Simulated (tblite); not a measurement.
# C7H13P2: the cost of one run

Computed with tblite 0.8.0 and PySCF 2.14.0, with density-fitted response routines of our own, on a single molecule in the gas phase. Atoms count from 0, in the outputs and in this text.

### Step 1. The starting structure

22 atoms, charge 1, multiplicity 1; geometry from: force field or distance geometry start.

Bonds of the start (Å): C0–C1 1.35, C1–P2 1.84, P2–C3 1.82, C3–C4 1.22, C4–C5 1.48, P2–C6 1.82, C6–P7 1.78, P7–C8 1.82, C0–H9 1.09, C0–H10 1.10, C1–H11 1.08, C5–H12 1.13, C5–H13 1.11, C5–H14 1.08, C6–H15 1.13, C6–H16 1.13, P7–H17 1.39, P7–H18 1.43, C8–H19 1.11, C8–H20 1.10, C8–H21 1.10.

### Step 2. Relaxing the molecule with GFN2-xTB

What the job is given:

```
{"job": {"kind": "relax", "xc": "GFN2-xTB", "basis": "xTB"}, "charge": 1, "multiplicity": 1}
C     -1.689000     0.374100     2.670800
C     -1.164400     1.490800     2.125700
P     -0.220400     1.225600     0.568000
C     -1.308500     0.503300    -0.700100
C     -2.053900     0.007100    -1.522800
C     -2.959500    -0.556700    -2.547400
C      1.174500     0.136800     0.977600
P      1.858800    -0.820400    -0.359000
C      3.479700    -0.109800    -0.771100
H     -1.584600    -0.600600     2.198500
H     -2.267500     0.441100     3.600900
H     -1.270200     2.459600     2.598400
H     -3.844200    -1.056300    -2.046500
H     -3.400600     0.232800    -3.188000
H     -2.409500    -1.320700    -3.076900
H      1.993500     0.788300     1.408200
H      0.952200    -0.557100     1.843200
H      1.033600    -0.991700    -1.470600
H      2.147500    -2.116200     0.168500
H      4.270400    -0.575800    -0.145900
H      3.757800    -0.300600    -1.815800
H      3.493700     0.965000    -0.516500
```

Run with:

```sh
OMP_NUM_THREADS=1 python probes_run.py task.json out
```

The driver reads the jobs from task.json and runs them one after another.

Q: Estimate the wall time of this first job on 1 thread of Intel Xeon 6975P-C, shared host.

About 1.3 s.
